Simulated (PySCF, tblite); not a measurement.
**C3H9AlCl2Ge: geometry, infrared bands and NMR shifts**

Aim: predict the infrared bands and NMR shifts of C3H9AlCl2Ge (`C[C](C)([GeH3])[Al]([Cl])[Cl]`).

Computed with tblite 0.8.0 and PySCF 2.14.0, with density-fitted response routines of our own, on a single molecule in the gas phase. Atoms count from 0, in the outputs and in this text.

**1. The molecule as given**

16 atoms, charge 0, multiplicity 1; geometry from: force field or distance geometry start.

Bonds of the start (Å): C0–C1 1.51, C1–C2 1.51, C1–Ge3 1.94, C1–Al4 2.01, Al4–Cl5 2.19, Al4–Cl6 2.21, C0–H7 1.10, C0–H8 1.09, C0–H9 1.11, C2–H10 1.10, C2–H11 1.13, C2–H12 1.11, Ge3–H13 1.54, Ge3–H14 1.55, Ge3–H15 1.55.

**2. Geometry optimisation with GFN2-xTB**

Job settings and geometry (Å):

```
{"job": {"kind": "relax", "xc": "GFN2-xTB", "basis": "xTB"}, "charge": 0, "multiplicity": 1}
C     -0.301600     1.445800    -0.389800
C     -0.031800     0.043200     0.112000
C     -0.388000    -0.133600     1.569800
Ge    -1.017000    -1.125400    -1.080100
Al     1.933400    -0.307000    -0.080200
Cl     2.959100    -1.992600     0.876400
Cl     3.123000     1.270200    -1.079300
H     -0.938100     1.447000    -1.287100
H      0.670700     1.883200    -0.637200
H     -0.859500     1.996000     0.393300
H     -0.580900    -1.168800     1.877300
H     -1.237300     0.545900     1.871600
H      0.487900     0.218600     2.160500
H     -2.522900    -0.938900    -0.834300
H     -0.747900    -0.577300    -2.508300
H     -0.556700    -2.597200    -0.976100
```

On the command line:

```bash
$ OMP_NUM_THREADS=1 python probes_run.py task.json out
```

This one command runs all jobs of the session in turn.

Output:

```text
step      E/eV     max force
  0    -630.96120    2.221
  1    -631.21497    1.604
  2    -631.48365    1.232
  3    -631.52564    0.612
  4    -631.57632    0.482
  5    -631.59801    0.554
  6    -631.63046    0.451
  7    -631.64705    0.464
  8    -631.66303    0.328
  9    -631.67293    0.354
 10    -631.68378    0.293
 11    -631.69230    0.332
 12    -631.70055    0.227
 13    -631.70768    0.281
 14    -631.71393    0.282
 15    -631.71930    0.231
 16    -631.72459    0.192
 17    -631.73101    0.212
 18    -631.73942    0.256
 19    -631.74865    0.289
 20    -631.75751    0.306
 21    -631.76737    0.319
 22    -631.77699    0.294
 23    -631.78495    0.228
 24    -631.79151    0.202
 25    -631.79592    0.140
 26    -631.79851    0.118
 27    -631.80077    0.147
 28    -631.80368    0.183
 29    -631.80694    0.156
 30    -631.80954    0.205
 31    -631.81080    0.142
 32    -631.81278    0.111
 33    -631.81422    0.094
 34    -631.81540    0.092
 35    -631.81653    0.089
 36    -631.81772    0.076
 37    -631.81870    0.082
 38    -631.81992    0.092
 39    -631.82140    0.114
 40    -631.82297    0.114
 41    -631.82443    0.093
 42    -631.82558    0.076
 43    -631.82647    0.081
 44    -631.82732    0.096
 45    -631.82821    0.077
 46    -631.82911    0.065
 47    -631.82992    0.078
 48    -631.83061    0.079
 49    -631.83117    0.071
 50    -631.83164    0.065
 51    -631.83203    0.063
 52    -631.83238    0.055
 53    -631.83279    0.055
 54    -631.83328    0.049
 55    -631.83379    0.045
 56    -631.83421    0.057
 57    -631.83455    0.061
 58    -631.83488    0.062
 59    -631.83533    0.062
 60    -631.83601    0.066
 61    -631.83721    0.089
 62    -631.83808    0.096
 63    -631.83906    0.097
 64    -631.84013    0.096
 65    -631.84170    0.107
 66    -631.84362    0.129
 67    -631.84596    0.149
 68    -631.84920    0.173
 69    -631.85415    0.215
 70    -631.85550    0.546
 71    -631.86108    0.403
 72    -631.87282    0.241
 73    -631.87960    0.126
 74    -631.88493    0.417
 75    -631.89131    0.181
 76    -631.89843    0.197
 77    -631.90588    0.236
 78    -631.91605    0.272
 79    -631.92600    0.254
 80    -631.93090    0.555
 81    -631.93860    0.183
 82    -631.94172    0.160
 83    -631.94447    0.096
 84    -631.94698    0.107
 85    -631.94858    0.103
 86    -631.95228    0.092
 87    -631.95443    0.072
 88    -631.95517    0.070
 89    -631.95567    0.082
 90    -631.95621    0.073
 91    -631.95714    0.070
 92    -631.95786    0.067
 93    -631.95882    0.089
 94    -631.95969    0.088
 95    -631.96050    0.081
 96    -631.96101    0.051
 97    -631.96131    0.047
 98    -631.96156    0.051
 99    -631.96179    0.034
100    -631.96196    0.028
101    -631.96209    0.027
102    -631.96223    0.030
103    -631.96244    0.037
104    -631.96268    0.031
105    -631.96289    0.033
106    -631.96307    0.034
107    -631.96331    0.038
108    -631.96371    0.053
109    -631.96428    0.063
110    -631.96480    0.050
111    -631.96509    0.033
112    -631.96524    0.029
113    -631.96534    0.031
114    -631.96545    0.028
115    -631.96556    0.025
116    -631.96564    0.022
117    -631.96569    0.023
118    -631.96575    0.023
119    -631.96584    0.025
120    -631.96597    0.029
121    -631.96614    0.032
122    -631.96629    0.026
123    -631.96637    0.019
124    -631.96642    0.016
125    -631.96647    0.018
126    -631.96653    0.016
127    -631.96658    0.015
128    -631.96663    0.018
129    -631.96668    0.020
130    -631.96674    0.025
131    -631.96682    0.026
132    -631.96690    0.020
133    -631.96696    0.018
134    -631.96700    0.013
135    -631.96705    0.016
136    -631.96712    0.025
137    -631.96723    0.032
138    -631.96739    0.032
139    -631.96755    0.031
140    -631.96770    0.030
141    -631.96783    0.033
142    -631.96795    0.030
143    -631.96810    0.031
144    -631.96827    0.030
145    -631.96844    0.032
146    -631.96859    0.026
147    -631.96868    0.017
148    -631.96872    0.012
149    -631.96875    0.012
150    -631.96876    0.013
151    -631.96878    0.008
```

Step by step: (not every step is listed)

```
step  energy from step 0 (eV)  largest force (eV/Å)
   0                   0.0000                2.2209
   1                  -0.2538                1.6039
   2                  -0.5225                1.2319
   3                  -0.5644                0.6118
   4                  -0.6151                0.4825
   5                  -0.6368                0.5542
   6                  -0.6693                0.4511
   7                  -0.6859                0.4645
   8                  -0.7018                0.3281
  21                  -0.8062                0.3194
  34                  -0.8542                0.0918
  47                  -0.8687                0.0775
  60                  -0.8748                0.0659
  73                  -0.9184                0.1263
  86                  -0.9911                0.0921
  99                  -1.0006                0.0345
 112                  -1.0040                0.0292
 125                  -1.0053                0.0178
 138                  -1.0062                0.0324
 146                  -1.0074                0.0264
 147                  -1.0075                0.0175
 148                  -1.0075                0.0117
 149                  -1.0076                0.0122
 150                  -1.0076                0.0127
 151                  -1.0076                0.0083
```

Distances of close pairs at the start and the end, largest changes first:

```
   bond  before (Å)  after (Å)  change (Å)
Al4–Cl6       2.214      2.030      -0.184
Al4–Cl5       2.193      2.030      -0.163
 C1–Ge3       1.938      1.999      +0.061
Ge3–H14       1.553      1.501      -0.052
Ge3–H15       1.546      1.500      -0.046
 C2–H11       1.129      1.094      -0.035
Ge3–H13       1.537      1.508      -0.029
 C2–H12       1.114      1.091      -0.023
```

The final coordinates are the input of the step that follows.

**3. Vibrational analysis with GFN2-xTB**

Job settings and geometry (Å):

```
{"job": {"kind": "ir", "xc": "GFN2-xTB", "basis": "xTB"}, "charge": 0, "multiplicity": 1}
C     -0.283850     1.597699    -0.247344
C      0.063470     0.160010     0.150015
C     -0.336643    -0.119807     1.601852
Ge    -0.964717    -1.076809    -1.037759
Al     1.982544    -0.324358    -0.233416
Cl     2.820120    -1.884682     0.758634
Cl     2.964416     0.598471    -1.751112
H      0.038193     1.805239    -1.269105
H      0.203021     2.316036     0.413456
H     -1.363524     1.763272    -0.190987
H     -0.041963    -1.128458     1.895746
H     -1.418931    -0.030075     1.729693
H      0.144035     0.585156     2.281288
H     -2.448192    -0.845908    -0.892028
H     -0.641819    -0.881800    -2.490386
H     -0.723760    -2.525042    -0.729957
```

Output:

```text
mode    cm-1     km/mol
  1      21.6      0.04
  2      48.8      0.18
  3      81.6      1.25
  4     111.7      8.65
  5     128.6      0.16
  6     175.5      2.50
  7     200.4      5.75
  8     226.5      5.10
  9     229.5      6.06
 10     234.6      0.05
 11     253.6      1.74
 12     276.7      0.58
 13     398.1     26.23
 14     478.5     18.74
 15     484.3     65.53
 16     516.9      8.36
 17     626.1    141.92
 18     643.4    166.83
 19     769.9    477.72
 20     850.4    101.42
 21     850.6    111.61
 22     911.8     15.12
 23     964.2      0.17
 24    1023.4      0.63
 25    1106.8      1.90
 26    1134.5      4.01
 27    1160.7      6.55
 28    1400.6      5.23
 29    1413.1      2.87
 30    1477.3      0.07
 31    1487.2      9.77
 32    1492.0      5.27
 33    1497.3      1.68
 34    1909.1    199.95
 35    2007.4    457.26
 36    2037.7    443.72
 37    2943.5     12.77
 38    2947.2     83.85
 39    2979.8     10.60
 40    2982.7     52.76
 41    2989.0     23.13
 42    2989.2     20.72
```

The strongest bands and the atoms that carry them (share of the mass-weighted mode):

```
cm⁻¹  km/mol                         atoms
 626   141.9  Al4 68 %, Cl5 16 %, Cl6 16 %
 643   166.8             C1 44 %, Al4 22 %
 770   477.7  H13 32 %, H14 32 %, H15 31 %
 850   101.4  H13 48 %, H15 35 %, H14 15 %
 851   111.6  H14 50 %, H15 29 %, H13 18 %
1909   199.9  H13 61 %, H14 20 %, H15 18 %
2007   457.3  H13 37 %, H14 36 %, H15 26 %
2038   443.7            H15 55 %, H14 43 %
```

**4. NMR shieldings: PBE0/pcSseg-1**

Settings changed since step 3:

```diff
@@ -1,2 +1,2 @@
-{"job": {"kind": "ir", "xc": "GFN2-xTB", "basis": "xTB"}, "charge": 0, "multiplicity": 1}
+{"job": {"kind": "nmr", "xc": "PBE0", "basis": "pcSseg-1"}, "charge": 0, "multiplicity": 1}
 C     -0.283850     1.597699    -0.247344
```

Method: GIAO PBE0/pcSseg-1 NMR shielding, non-relativistic, gas phase.

Output:

```text
coarse grid: 64192 points
cycle   1  E = -3358.5000257890  dE = -1.643e-01  |g| = 9.429e-01  |ddm| = 3.703e+00
cycle   2  E = -3358.4613739641  dE =  3.865e-02  |g| = 9.898e-01  |ddm| = 1.251e+00
cycle   3  E = -3358.5905507727  dE = -1.292e-01  |g| = 1.241e-01  |ddm| = 7.969e-01
cycle   4  E = -3358.5934686975  dE = -2.918e-03  |g| = 6.189e-02  |ddm| = 1.752e-01
cycle   5  E = -3358.5944025799  dE = -9.339e-04  |g| = 7.704e-03  |ddm| = 6.671e-02
cycle   6  E = -3358.5944182509  dE = -1.567e-05  |g| = 1.812e-03  |ddm| = 1.195e-02
cycle   7  E = -3358.5944190224  dE = -7.715e-07  |g| = 2.968e-04  |ddm| = 2.362e-03
final grid: 130392 points
cycle   8  E = -3358.5943738700  dE = -7.809e-08  |g| = 2.792e-04  |ddm| = 2.240e-03
cycle   9  E = -3358.5943738643  dE =  5.740e-09  |g| = 3.283e-04  |ddm| = 4.499e-04
cycle  10  E = -3358.5943738877  dE = -2.338e-08  |g| = 3.860e-05  |ddm| = 2.534e-04
cycle  11  E = -3358.5943738880  dE = -3.220e-10  |g| = 1.256e-05  |ddm| = 4.913e-05
converged SCF energy = -3358.5943738880

GIAO shielding tensors (ppm)
atom      isotropic    diamagn.    paramagn.     s11        s22        s33       span
  0 C      160.935     246.089     -85.154    149.135    149.694    183.977     34.842
  1 C      163.058     249.311     -86.253    155.098    156.897    177.180     22.082
  2 C      161.098     246.088     -84.990    149.220    149.945    184.129     34.909
  3 Ge    1536.713    2758.010   -1221.297   1417.198   1470.848   1722.092    304.894
  4 Al     370.183     796.970    -426.787    340.872    352.094    417.584     76.713
  5 Cl     917.402    1149.371    -231.969    775.421    951.506   1025.278    249.857
  6 Cl     918.176    1149.339    -231.163    776.489    951.822   1026.217    249.728
  7 H       29.765      30.770      -1.005     25.269     28.578     35.448     10.179
  8 H       30.227      30.280      -0.053     25.426     27.645     37.610     12.184
  9 H       30.406      30.567      -0.161     25.354     28.776     37.087     11.733
 10 H       29.741      30.765      -1.024     25.097     28.757     35.368     10.272
 11 H       30.405      30.555      -0.150     25.345     28.775     37.097     11.752
 12 H       30.245      30.280      -0.035     25.465     27.621     37.649     12.183
 13 H       28.274      30.134      -1.860     21.984     23.001     39.838     17.854
 14 H       28.094      30.493      -2.399     20.990     24.041     39.250     18.260
 15 H       28.077      30.493      -2.417     20.925     24.061     39.244     18.319
```

Run time: 90 s. Hardware: 1 thread of Arm Neoverse N1, shared host; peak memory 0.93 GiB.

The references, computed at this level on geometries of the same kind, shield at (ppm): 1H TMS 31.72, 13C TMS 186.9, 73Ge GeMe4 1331, 27Al AlH4- 490.0, 35Cl HCl 950. Their shielding less the atom's gives the shift. The references are single molecules in the gas phase. Shifts against hydride references such as AlH4− lie on their own scale. Atoms listed in one row are averaged.

```
                    atoms                                       environment  σ (ppm)  δ (ppm)
                   C0, C2                                     methyl carbon    161.0     25.9
                       C1  fully substituted sp3 carbon bonded to Al and Ge    163.1     23.9
            H13, H14, H15               hydrogen on a germanium bonded to C    28.15     3.57
H7, H8, H9, H10, H11, H12                       hydrogen on a methyl carbon    30.13     1.59
                      Ge3                        germanium bonded to C, 3 H     1537     -206
                      Al4                       aluminium bonded to C, 2 Cl    370.2    119.8
                 Cl5, Cl6                             chlorine bonded to Al      918       32
```

Charges from the same density, by scheme (e):

```
   atoms  Mulliken    IAO  Hirshfeld  ESP fit
  C0, C2     -0.15  -0.40      -0.13    -0.38
      C1     -0.97  -0.47      -0.17     0.23
     Ge3      0.19   0.43       0.28     0.15
     Al4      0.99   0.92       0.48     0.60
Cl5, Cl6     -0.33  -0.33      -0.18    -0.27
```

Mayer bond orders: C0–C1 0.98, C1–C2 0.99, C1–Ge3 0.89, C1–Al4 0.81, Al4–Cl5 1.05, Al4–Cl6 1.05.

Orbitals, density, ELF and potential are computed afterwards from the orbital file.

Frontier orbitals at PBE0/pcSseg-1, with the share of their density that lies nearest to each atom:

```
orbital  energy (eV)                             lies on
   HOMO        -7.52          C1 39 %; Al4 13 %; Ge3 9 %
   LUMO        -1.27  Al4 51 %; Cl5, Cl6 about 10 % each
```

ELF in a plane through or near 4 of the atoms.

Ten even steps from '0' (0.00) to '9' (1.00):
```
0000000000000000000000000000
0000000000000000000000000000
0000000000000000000000000000
0000000000000000000000000000
0000000000000000000000000000
0000000000002899410000000000
0000000000004999720000000000
0000122210002899657720000000
0013455541001532799970000000
0036788874101541899980000000
0147863186100464578710000000
0047882486100000000000000000
0036788874000000000000000000
0003466641001563100000000000
0000012200018999410000000000
0000000000039999410000000000
0000000000004785100000000000
0000000000000110000000000000
0000000000000000000000000000
0000000000000000000000000000
```
The map spans 11.2 Å across and 10.5 Å up, centred on the molecule. Atoms in the plane (x, y in Å): C2 (0.5, 0.6), Cl5 (-3.0, -0.5), H11 (1.6, 0.5), H12 (0.3, 1.6).

On the surface of density 0.002 e/bohr³ the electrostatic potential runs from -0.46 V near Cl5 to 2.79 V near Al4.

**5. What came out**

```
                                                                quantity                 value
                               strongest single infrared mode (GFN2-xTB)  770 cm⁻¹, 478 km/mol
                                            zero-point energy (GFN2-xTB)         66.4 kcal/mol
 13C shifts against TMS (PBE0/pcSseg-1, means over atoms taken as alike)        25.9, 23.9 ppm
  1H shifts against TMS (PBE0/pcSseg-1, means over atoms taken as alike)        3.57, 1.59 ppm
                               73Ge shifts against GeMe4 (PBE0/pcSseg-1)              -206 ppm
                               27Al shifts against AlH4- (PBE0/pcSseg-1)             119.8 ppm
35Cl shifts against HCl (PBE0/pcSseg-1, means over atoms taken as alike)                32 ppm
                                   surface potential, least and greatest    -0.46 V and 2.79 V
```

In words: The optimisation took 151 steps and gained 1.008 eV; among the close pairs (by a distance rule), Al4–Cl6 changed most, from 2.214 to 2.030 Å. All 42 modes are real, so the xTB geometry is a minimum. The strongest single mode, at 770 cm⁻¹, has its largest shares on H13, H14 and H15 (the list is cut at 3 atoms). Unscaled tight-binding wavenumbers are off by several per cent, some by more. Its intensities can rank the bands wrongly. At PBE0/pcSseg-1: Shielding is most anisotropic at Ge3 (span 305 ppm, paramagnetic term -1221 ppm). By nearest atom (PBE0/pcSseg-1), the HOMO sits on C1 39 %; Al4 13 % and the LUMO on Al4 51 %; Cl5, Cl6 about 10 % each. Spin-orbit coupling is left out, which matters for shieldings and couplings at and beside the heavy atoms.
